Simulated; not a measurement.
# Ca4Br: a trial structure relaxed, part 3 of 3

Where does this trial cell of Ca4Br go when cell and atoms are let free, and does the end survive a random kick?

DFT PBE, scalar-relativistic, plane waves, PAW.

### 6 Kicked and relaxed without symmetry

Atoms are moved at random (σ = 0.05 Å a coordinate) and the cell is strained at random (σ = 1.5 % a component).

input.yaml reads:

```yaml
crystal:
  lattice:
    - [-5.6938118563, -0.0647540432, 0.0480483668]
    - [0.0480483668, 0.0003662092, -5.9055376548]
    - [-0.1295080865, -11.4373847674, 0.0007324184]
  atoms:
    - { symbol: Ca, position: [0.5016432679, 0.501506355, 1.0045397292] }
    - { symbol: Ca, position: [0.5018013416, 0.5056214908, 0.4986439188] }
    - { symbol: Ca, position: [0.4982437672, 0.9913608174, 0.7546575214] }
    - { symbol: Ca, position: [0.488532407, 0.9959709294, 0.2508468519] }
    - { symbol: Ca, position: [1.0056478693, 0.4960599113, 0.7487210346] }
    - { symbol: Ca, position: [1.0016461317, 0.5152232291, 0.2450701904] }
    - { symbol: Ca, position: [0.0078191637, -0.0044968311, 0.5040621123] }
    - { symbol: Ca, position: [0.0048213421, -0.0008230405, 0.0045548855] }
    - { symbol: Br, position: [0.4935971695, 0.5001610443, 0.7420567735] }
    - { symbol: Br, position: [0.49624754, 0.4994160943, 0.2468469824] }
basis:
  ecutwfc: 420
kpoints:
  mp_grid: { grid: [4, 4, 2] }
hamiltonian:
  xc: pbe
scf:
  occupations: { method: gaussian, width: 0.2 }
  lower_state_search: "off"
output:
  forces: true
  stress: true
  eigenvalues: true
relax:
  adjacent_minimum: "off"
  f_tol: 0.025
  max_steps: 60
  cell: { stress_tol: 0.25 }
```

Launch:

```bash
> dft run input.yaml --threads 1 --pin off --max-ram 2560MiB --backend cpu --events-out ev --progress --plain --runs-dir out
```

What it wrote:

```text
Warning: RAYON_NUM_THREADS=1 ignored (pool sized by the plan → 1); use --threads N
Engine: dft, x86_64-unknown-linux-gnu
Pseudopotentials: kind: paw
Pseudopotential: Ca, paw, valence charge 10, recommended cutoff 420 eV (normal), Ca.paw
Pseudopotential: Br, paw, valence charge 7, recommended cutoff 420 eV (normal), Br.paw
Functional definition: PBE
  parameter kappa = 0.804
  parameter beta = 0.06672455060314922
  exchange = pbe_x(kappa = kappa, mu = beta*pi^2/3)
  correlation = pbe_c(beta = beta)
Crystal: 10 atoms, lattice volume = 384.506 Å³
Basis set: ecut = 420 eV, 7537 PW (Γ), exchange–correlation on 80×80×160 points (8 copies of the dense FFT grid, shifted against one another)
Bands: 57, of which v1, the nominal top of the filled ones, is band 47 counted from 1 (46 counted from 0)
Symmetry: 1 space group operations
Space group: P1 (ITA 1), of the structure as read, at distance tolerance 7.3e-5 Å
k-points: 20 of 32 (time reversal used)
Non-local potential: Ca, projectors of the file, l = 0: 3, l = 1: 2, l = 2: 2
Non-local potential: Br, projectors of the file, l = 0: 2, l = 1: 2, l = 2: 2
PAW form: soft (Blöchl's): semilocal exchange-correlation on the pseudo side does not see the compensation charge
PAW one-centre angular grid: Ca, 110 points (default); XC on 64 Gauss nodes
PAW one-centre angular grid: Br, 110 points (default); XC on 64 Gauss nodes
Initial density: superposition of atomic densities (neutral atoms: chi_scale 0, normalization atom), corrected by the library's trained network
Initial wavefunctions: pseudopotential atomic-orbital guess
Functional: x = pbe(κ = 0.804, μ = 0.2195149727645171), c = pbe(β = 0.06672455060314922)
SCF iter   1: F=—  HF=-20105.039679 eV  |F-HF|=—  |Δ(HF+E_count)|=         —  Δρ=3.95e-3  dr2=2.98e-1  ethr=1.77e-3  ⟨swp⟩=13.8  Hψ=6129  notcnv=0
preconditioner: auto → Kerker (q_TF=auto, 2.157 Å⁻¹)  [metal: Δε(μ)=0.041 eV  Ē_g=4.294 eV  σ=0.200 eV  W_gap=0.11  n_scr=56 (ndim 8)  ℏωp=9.7 eV  f_vac=0.000  D(μ)=10.05/eV (n_scr^D=56)]
SCF iter   2: F=—  HF=-20105.008218 eV  |F-HF|=—  |Δ(HF+E_count)|=   3.15e-2  Δρ=2.74e-3  dr2=1.59e-1  ethr=3.17e-4  ⟨swp⟩=1.0  Hψ=1320  notcnv=0
SCF iter   3: F=—  HF=-20104.966901 eV  |F-HF|=—  |Δ(HF+E_count)|=   4.13e-2  Δρ=9.04e-4  dr2=1.18e-2  ethr=1.70e-4  ⟨swp⟩=2.0  Hψ=1417  notcnv=0
SCF iter   4: F=—  HF=-20104.964682 eV  |F-HF|=—  |Δ(HF+E_count)|=   2.22e-3  Δρ=2.82e-4  dr2=1.85e-3  ethr=1.25e-5  ⟨swp⟩=2.0  Hψ=1584  notcnv=0
SCF iter   5: F=—  HF=-20104.964526 eV  |F-HF|=—  |Δ(HF+E_count)|=   1.57e-4  Δρ=9.35e-5  dr2=6.81e-5  ethr=1.97e-6  ⟨swp⟩=2.0  Hψ=1385  notcnv=0
SCF iter   6: F=—  HF=-20104.964373 eV  |F-HF|=—  |Δ(HF+E_count)|=   1.53e-4  Δρ=2.80e-5  dr2=5.35e-6  ethr=7.24e-8  ⟨swp⟩=2.2  Hψ=2027  notcnv=0
SCF iter   7: F=—  HF=-20104.964374 eV  |F-HF|=—  |Δ(HF+E_count)|=   1.35e-6  Δρ=6.39e-6  dr2=3.34e-7  ethr=5.69e-9  ⟨swp⟩=2.0  Hψ=1460  notcnv=0
SCF iter   8: F=-20104.964374 eV  HF=-20104.964374 eV  |F-HF|=2.17e-8  |Δ(HF+E_count)|=   1.16e-8  Δρ=2.16e-6  dr2=3.78e-8  ethr=1.06e-10  ⟨swp⟩=14.7  Hψ=5631  notcnv=0
SCF 1 converged in 8 iterations: F = -20104.964374 eV  dr2 = 3.78e-8
relax step   1: F+E_penalty+E_count = -20104.96437407 eV  Δ(F+E_penalty+E_count) = +0.000e0 eV  max|allowed force component| = 5.389e-1 eV/Å  Δτ_max = 0.0000 Å  P = +1.169 GPa  Ω = 384.506 Å³  (8 SCF iters, dr2 threshold 1.00e-7 eV, accepted)
Crystal: 10 atoms, lattice volume = 396.382 Å³
Basis set: ecut = 420 eV, 7741 PW (Γ), exchange–correlation on 80×80×160 points (8 copies of the dense FFT grid, shifted against one another)
Initial density: handed on by an earlier stage of this run
Initial wavefunctions: those handed on with the density
iter 1 solved again at ethr=2.22e-4 eV; its pass at ethr=3.10e-3 eV (dr2=2.09e-1 eV) is discarded
SCF iter   1: F=—  HF=-20105.136247 eV  |F-HF|=—  |Δ(HF+E_count)|=         —  Δρ=2.91e-3  dr2=2.14e-1  ethr=2.22e-4  ⟨swp⟩=2.3  Hψ=5507  notcnv=0
preconditioner: auto → Kerker (q_TF=auto, 2.146 Å⁻¹)  [metal: Δε(μ)=0.031 eV  Ē_g=4.400 eV  σ=0.200 eV  W_gap=0.09  n_scr=56 (ndim 8)  ℏωp=9.5 eV  f_vac=0.000  D(μ)=11.32/eV (n_scr^D=76)]
SCF iter   2: F=—  HF=-20105.112936 eV  |F-HF|=—  |Δ(HF+E_count)|=   2.33e-2  Δρ=1.71e-3  dr2=6.69e-2  ethr=2.22e-4  ⟨swp⟩=1.0  Hψ=1149  notcnv=0
SCF iter   3: F=—  HF=-20105.100301 eV  |F-HF|=—  |Δ(HF+E_count)|=   1.26e-2  Δρ=3.52e-4  dr2=1.88e-3  ethr=7.12e-5  ⟨swp⟩=2.0  Hψ=1403  notcnv=0
SCF iter   4: F=—  HF=-20105.100101 eV  |F-HF|=—  |Δ(HF+E_count)|=   2.00e-4  Δρ=1.29e-4  dr2=1.99e-4  ethr=2.00e-6  ⟨swp⟩=2.4  Hψ=1914  notcnv=0
SCF iter   5: F=—  HF=-20105.099888 eV  |F-HF|=—  |Δ(HF+E_count)|=   2.14e-4  Δρ=4.01e-5  dr2=2.90e-5  ethr=2.12e-7  ⟨swp⟩=2.2  Hψ=1538  notcnv=0
SCF iter   6: F=—  HF=-20105.099884 eV  |F-HF|=—  |Δ(HF+E_count)|=   3.87e-6  Δρ=1.46e-5  dr2=1.13e-6  ethr=3.08e-8  ⟨swp⟩=2.2  Hψ=1537  notcnv=0
SCF iter   7: F=-20105.099884 eV  HF=-20105.099884 eV  |F-HF|=5.46e-8  |Δ(HF+E_count)|=   2.33e-7  Δρ=4.10e-6  dr2=1.41e-7  ethr=1.06e-9  ⟨swp⟩=15.3  Hψ=5825  notcnv=0
SCF 2 converged in 7 iterations: F = -20105.099884 eV  dr2 = 1.41e-7
relax step   2: F+E_penalty+E_count = -20105.09988368 eV  Δ(F+E_penalty+E_count) = -1.355e-1 eV  max|allowed force component| = 1.430e-1 eV/Å  Δτ_max = 0.0623 Å  P = +0.405 GPa  Ω = 396.382 Å³  energy of the carried Pulay correction = -5.372e-4 eV  (7 SCF iters, dr2 threshold 1.00e-6 eV, accepted)
Crystal: 10 atoms, lattice volume = 404.599 Å³
Basis set: ecut = 420 eV, 7863 PW (Γ), exchange–correlation on 80×80×160 points (8 copies of the dense FFT grid, shifted against one another)
iter 1 solved again at ethr=2.15e-4 eV; its pass at ethr=3.10e-3 eV (dr2=2.02e-1 eV) is discarded
SCF iter   1: F=—  HF=-20105.157934 eV  |F-HF|=—  |Δ(HF+E_count)|=         —  Δρ=2.52e-3  dr2=2.08e-1  ethr=2.15e-4  ⟨swp⟩=2.5  Hψ=5610  notcnv=0
preconditioner: auto → Kerker (q_TF=auto, 2.139 Å⁻¹)  [metal: Δε(μ)=0.052 eV  Ē_g=4.352 eV  σ=0.200 eV  W_gap=0.14  n_scr=56 (ndim 8)  ℏωp=9.4 eV  f_vac=0.000  D(μ)=10.94/eV (n_scr^D=74)]
SCF iter   2: F=—  HF=-20105.141314 eV  |F-HF|=—  |Δ(HF+E_count)|=   1.66e-2  Δρ=1.44e-3  dr2=7.38e-2  ethr=2.15e-4  ⟨swp⟩=1.0  Hψ=1140  notcnv=0
SCF iter   3: F=—  HF=-20105.132302 eV  |F-HF|=—  |Δ(HF+E_count)|=   9.01e-3  Δρ=2.59e-4  dr2=9.20e-4  ethr=7.85e-5  ⟨swp⟩=2.0  Hψ=1401  notcnv=0
SCF iter   4: F=—  HF=-20105.132080 eV  |F-HF|=—  |Δ(HF+E_count)|=   2.21e-4  Δρ=1.06e-4  dr2=1.14e-4  ethr=9.79e-7  ⟨swp⟩=2.8  Hψ=2072  notcnv=0
SCF iter   5: F=—  HF=-20105.132073 eV  |F-HF|=—  |Δ(HF+E_count)|=   6.90e-6  Δρ=3.38e-5  dr2=1.78e-5  ethr=1.21e-7  ⟨swp⟩=2.0  Hψ=1354  notcnv=0
SCF iter   6: F=-20105.132071 eV  HF=-20105.132071 eV  |F-HF|=4.70e-7  |Δ(HF+E_count)|=   2.11e-6  Δρ=9.27e-6  dr2=8.49e-7  ethr=1.06e-9  ⟨swp⟩=14.7  Hψ=6519  notcnv=0
SCF 3 converged in 6 iterations: F = -20105.132071 eV  dr2 = 8.49e-7
relax step   3: F+E_penalty+E_count = -20105.13207092 eV  Δ(F+E_penalty+E_count) = -3.219e-2 eV  max|allowed force component| = 1.598e-2 eV/Å  Δτ_max = 0.0664 Å  P = -0.023 GPa  Ω = 404.599 Å³  energy of the carried Pulay correction = -8.994e-4 eV  (6 SCF iters, dr2 threshold 1.00e-6 eV, accepted)
Initial wavefunctions: pseudopotential atomic-orbital guess (no wavefunctions were taken with the density)
iter 1 solved again at ethr=6.63e-7 eV; its pass at ethr=3.10e-3 eV (dr2=6.23e-4 eV) is discarded
SCF iter   1: F=—  HF=-20105.133180 eV  |F-HF|=—  |Δ(HF+E_count)|=         —  Δρ=5.02e-5  dr2=2.06e-6  ethr=6.63e-7  ⟨swp⟩=11.8  Hψ=9972  notcnv=1
preconditioner: auto → Kerker (q_TF=auto, 2.139 Å⁻¹)  [metal: Δε(μ)=0.059 eV  Ē_g=4.324 eV  σ=0.200 eV  W_gap=0.16  n_scr=56 (ndim 8)  ℏωp=9.4 eV  f_vac=0.000  D(μ)=10.74/eV (n_scr^D=60)]
SCF iter   2: F=—  HF=-20105.132937 eV  |F-HF|=—  |Δ(HF+E_count)|=   2.43e-4  Δρ=2.56e-5  dr2=6.94e-7  ethr=2.19e-9  ⟨swp⟩=3.0  Hψ=2338  notcnv=0
SCF iter   3: F=—  HF=-20105.132938 eV  |F-HF|=—  |Δ(HF+E_count)|=   8.77e-7  Δρ=2.91e-6  dr2=8.67e-8  ethr=7.39e-10  ⟨swp⟩=3.0  Hψ=2338  notcnv=0
SCF iter   4: F=—  HF=-20105.132938 eV  |F-HF|=—  |Δ(HF+E_count)|=  7.28e-12  Δρ=1.21e-6  dr2=1.63e-8  ethr=9.23e-11  ⟨swp⟩=2.0  Hψ=1415  notcnv=0
SCF iter   5: F=-20105.132938 eV  HF=-20105.132938 eV  |F-HF|=1.53e-10  |Δ(HF+E_count)|=   2.39e-9  Δρ=3.67e-7  dr2=8.88e-10  ethr=2.66e-12  ⟨swp⟩=6.7  Hψ=4938  notcnv=0
SCF 4 converged in 5 iterations: F = -20105.132938 eV  dr2 = 8.88e-10
relax step   4: F+E_penalty+E_count = -20105.13293758 eV  Δ(F+E_penalty+E_count) = -8.667e-4 eV  max|allowed force component| = 1.625e-2 eV/Å  Δτ_max = 0.0000 Å  P = -0.023 GPa  Ω = 404.599 Å³  stress off target by 1.13e-1 GPa  SCF on the basis re-selected at this cell (its energy is not comparable with the rows above)  (5 SCF iters)
basis re-selected at this cell: Δ(F+E_penalty+E_count) = -8.667e-4 eV, ΔP = -0.000 GPa vs the last step (what re-selecting the basis moved, of the pressure what is left beyond the Pulay correction that the steps carried, after the strain that the cell walked since its last selection, with what the two solves' SCF thresholds leave and, on support functions, any second-order correction that the steps lacked; it is no measure of the basis error at this ecutwfc). This SCF's stress stands 1.13e-1 GPa from its target on what of the cell is left free (relax.cell.stress_tol is 2.50e-1 GPa) and its largest allowed force component is 1.63e-2 eV/Å (relax.f_tol is 2.50e-2 eV/Å): within both
SCF converged after 5 iterations
Free energy (F): -20105.132938 eV
Harris-Foulkes:  -20105.132938 eV  (|F-HF|=1.53e-10)
Internal energy: -20104.918234 eV  (E = F + TS)
E sigma→0 (E₀):  -20105.025586 eV
Entropy (-TS):   -0.214703 eV (-21.470 meV/atom)
Fermi energy:    5.213277 eV
--- Per-component energies (eV) ---
  E_band       = -1479.739528
  E_kinetic    = 2474.434151
  E_local      = -7575.955810  (includes V_loc(G=0)·N_el)
  E_nonlocal   = 649.858579
  E_hartree    = 2537.437008
  E_xc         = -1617.616752
  E_vxc        = -1564.213844  (∫ρ·V_xc dr)
  E_paw        = -11359.311063  (= ΣΔE_a)
  E_vpaw       = -538.736405  (= ΣTr[D̂ρ^β])
  E_aug_tail   = -0.000049  (compensation charges beyond the density's cutoff)
  E_ewald      = -5213.764297
  E_smearing   = -0.214703  (= −TS)
  E_closure    = 0.000000  (closes the sum)
  Σ components = -20105.132938   (vs F -20105.132938, Δ=0.00e0)
--- Forces (eV/Å), atoms counted from 1 ---
  atom   1  Ca     0.00147113    -0.00152140    -0.00270900
  atom   2  Ca     0.00018112     0.00605217     0.00170751
  atom   3  Ca     0.00300570     0.00994303    -0.00021875
  atom   4  Ca     0.00134766     0.00254569    -0.00525011
  atom   5  Ca    -0.00005127     0.00315405     0.00201338
  atom   6  Ca     0.00371460     0.00050746    -0.00099918
  atom   7  Ca    -0.00525812    -0.01625138     0.00293673
  atom   8  Ca    -0.00483760    -0.00100471     0.00257576
  atom   9  Br    -0.00052555    -0.00161067     0.00015683
  atom  10  Br     0.00094760    -0.00182287    -0.00021459
  max |Σ_I F_I| component: 8.64e-6 eV/Å
--- Stress (GPa, compression-positive) ---
        0.025199       0.023403      -0.017926
        0.023403       0.015014       0.003976
       -0.017926       0.003976      -0.110097
  P = ⅓ Tr σ = -0.0233 GPa (-0.233 kbar)
--- Band table (eV; the first three rows and the last of 20) ---
  k-point 0: bands = ["-37.2842", "-37.2787", "-37.2756", "-37.2743", "-37.2710", "-37.2688", "-37.0988", "-37.0902", "-18.3982", "-18.3865", "-18.3839", "-18.3822", "-18.3801", "-18.3776", "-18.2338", "-18.2313", "-18.2283", "-18.2268", "-18.2266", "-18.2252", "-18.2244", "-18.2241", "-18.2209", "-18.2208", "-18.2190", "-18.2175", "-18.0595", "-18.0563", "-18.0553", "-18.0505", "-18.0481", "-18.0469", "-12.9857", "-12.9014", "-1.6350", "-1.1304", "-1.1277", "-1.0968", "-1.0949", "-1.0929", "1.9298", "3.1611", "3.3322", "4.8212", "4.8422", "5.2654", "5.2659", "5.2698", "5.3436", "5.3703", "5.5108", "5.6140", "6.4671", "6.5917", "6.6112", "6.6654", "6.7165"]
  k-point 1: bands = ["-37.2842", "-37.2788", "-37.2757", "-37.2741", "-37.2710", "-37.2689", "-37.0988", "-37.0902", "-18.3918", "-18.3884", "-18.3862", "-18.3835", "-18.3805", "-18.3780", "-18.2336", "-18.2312", "-18.2285", "-18.2270", "-18.2266", "-18.2246", "-18.2242", "-18.2240", "-18.2214", "-18.2210", "-18.2191", "-18.2177", "-18.0593", "-18.0562", "-18.0549", "-18.0509", "-18.0482", "-18.0470", "-12.9462", "-12.9414", "-1.3833", "-1.3785", "-1.1159", "-1.1131", "-1.1113", "-1.1084", "2.3009", "2.3064", "4.4105", "4.4125", "5.0889", "5.0933", "5.3068", "5.3076", "5.3218", "5.3229", "5.4048", "5.4076", "6.3561", "6.3648", "6.6229", "6.6272", "6.6579"]
  k-point 2: bands = ["-37.2837", "-37.2782", "-37.2760", "-37.2744", "-37.2713", "-37.2689", "-37.0988", "-37.0902", "-18.4309", "-18.3915", "-18.3826", "-18.3811", "-18.3763", "-18.3565", "-18.2426", "-18.2323", "-18.2302", "-18.2275", "-18.2268", "-18.2265", "-18.2254", "-18.2232", "-18.2206", "-18.2200", "-18.2185", "-18.2114", "-18.0596", "-18.0570", "-18.0554", "-18.0510", "-18.0489", "-18.0474", "-12.9476", "-12.8640", "-1.6421", "-1.3914", "-1.3687", "-1.1430", "-1.1111", "-1.1086", "2.3012", "3.3394", "3.6903", "4.3922", "4.8282", "5.1009", "5.3170", "5.3179", "5.4047", "5.4645", "5.6140", "5.6944", "6.0224", "6.2745", "6.3317", "6.6541", "6.6572"]
  k-point 19: bands = ["-37.2832", "-37.2773", "-37.2755", "-37.2752", "-37.2713", "-37.2699", "-37.0988", "-37.0902", "-18.4816", "-18.4772", "-18.3582", "-18.3550", "-18.3477", "-18.3420", "-18.2522", "-18.2469", "-18.2462", "-18.2437", "-18.2429", "-18.2407", "-18.2138", "-18.2106", "-18.2103", "-18.2085", "-18.2072", "-18.2030", "-18.0588", "-18.0558", "-18.0545", "-18.0503", "-18.0478", "-18.0466", "-12.7875", "-12.7826", "-1.6656", "-1.6607", "-1.6411", "-1.6369", "-1.4308", "-1.4262", "3.8593", "3.8642", "4.4971", "4.5018", "4.5080", "4.5143", "5.0317", "5.0383", "5.4067", "5.4096", "5.4720", "5.4761", "5.4848", "5.4882", "6.8207", "6.8246", "6.8498"]
--- Relaxed structure (3 steps of the walk, 3 accepted, 1 SCFs on fresh bases) ---
  F+E_penalty+E_count = -20105.13293758 eV   max|allowed force component| = 1.625e-2 eV/Å   (the final SCF, on the basis selected at the relaxed cell)
  cell:  # Å, volume = 404.5987 Å³
    - [-5.854810454538057, 0.007678996083869004, -0.006360902286691089]
    - [-0.006985785610389213, 0.0014848222353699876, -5.8987711703736725]
    - [0.015513967026387824, -11.715245222462398, 0.0028538174193800743]
  atoms:
    - { symbol: Ca, position: [0.5002776465721179, 0.4995506430950241, 0.999621934601257] }
    - { symbol: Ca, position: [0.49988307616409694, 0.5013555361987097, 0.4996787015116857] }
    - { symbol: Ca, position: [0.5013645364131244, 1.0024986994492822, 0.751385267990494] }
    - { symbol: Ca, position: [0.499151275414601, 0.9962886859561472, 0.2502628662116599] }
    - { symbol: Ca, position: [0.9973677751688972, 0.49979131892500434, 0.7506758173733744] }
    - { symbol: Ca, position: [1.0028095416006024, 0.5014263635928216, 0.2502375758639237] }
    - { symbol: Ca, position: [-0.0005052391317504647, 0.0005426570295583609, 0.49922382414320204] }
    - { symbol: Ca, position: [-0.0003788568322354461, 0.00014316521253186955, 0.00016338286165569547] }
    - { symbol: Br, position: [0.4965708657405578, 0.5031492000738818, 0.7493024427241834] }
    - { symbol: Br, position: [0.5034593788899889, 0.49525373046703736, 0.24944818671856375] }
```

It took 2.5 min on 1 thread of Intel Xeon at 2.70GHz, shared host; peak memory 0.69 GiB.

The steps of the relaxation:

```
step  E - E(step 1) (eV/cell)  largest force component (eV/Å)  pressure (GPa)  volume (Å³)
   1                   0.0000                          0.5389            1.17       384.51
   2                  -0.1355                          0.1430            0.40       396.38
   3                  -0.1677                          0.0160           -0.02       404.60
   4                  -0.1686                          0.0163           -0.02       404.60
```

Step 1 is the start. Step 4 repeats the geometry before it on a plane-wave basis chosen anew for that cell, so its energy need not be comparable with the rows above.

|  | before | after | change |
| --- | --- | --- | --- |
| a (Å) | 5.694 | 5.855 | +2.8 % |
| b (Å) | 5.906 | 5.899 | -0.1 % |
| c (Å) | 11.438 | 11.715 | +2.4 % |
| α (°) | 90.01 | 90.03 | 0.0 % |
| β (°) | 88.70 | 90.15 | +1.6 % |
| γ (°) | 90.95 | 89.87 | -1.2 % |
| volume (Å³/atom) | 38.45 | 40.46 | +5.2 % |
| shortest distance (Å) | 2.771 | 2.923 | +5.5 % |
| space group (0.01 Å) | P1 | P1 | same |

Change from the reference: 0.0 meV/atom, +0.6 % in volume. At a tolerance of 0.1 Å, which suits this loose relaxation, its space group is Cmcm.

### 7 Summary of results

What follows sums up all 3 parts. Changes of volume or cell count from the first structure of part 1.

| quantity | value |
| --- | --- |
| symmetry at the end (tolerance 0.05 Å) | space group Pm-3m (No. 221) |
| conventional cell | a = 5.859 Å, b = 5.859 Å, c = 5.859 Å, α = 90.00°, β = 90.00°, γ = 90.00° |
| volume | 40.22 Å³/atom |
| energy over the elements | -0.37 eV/atom |
| gap on the mesh | none (metal) |

The symmetry goes from space group R-3m (No. 166) to space group Pm-3m (No. 221), and the volume per atom grows by 60.0 % from the first guess. It lies below the elements, which doesn't yet make it stable: competing phases were not computed in this session. The kick test gives no clear verdict at this accuracy. Spin polarisation is off in the runs that give these values; a magnetic solution could lie lower.
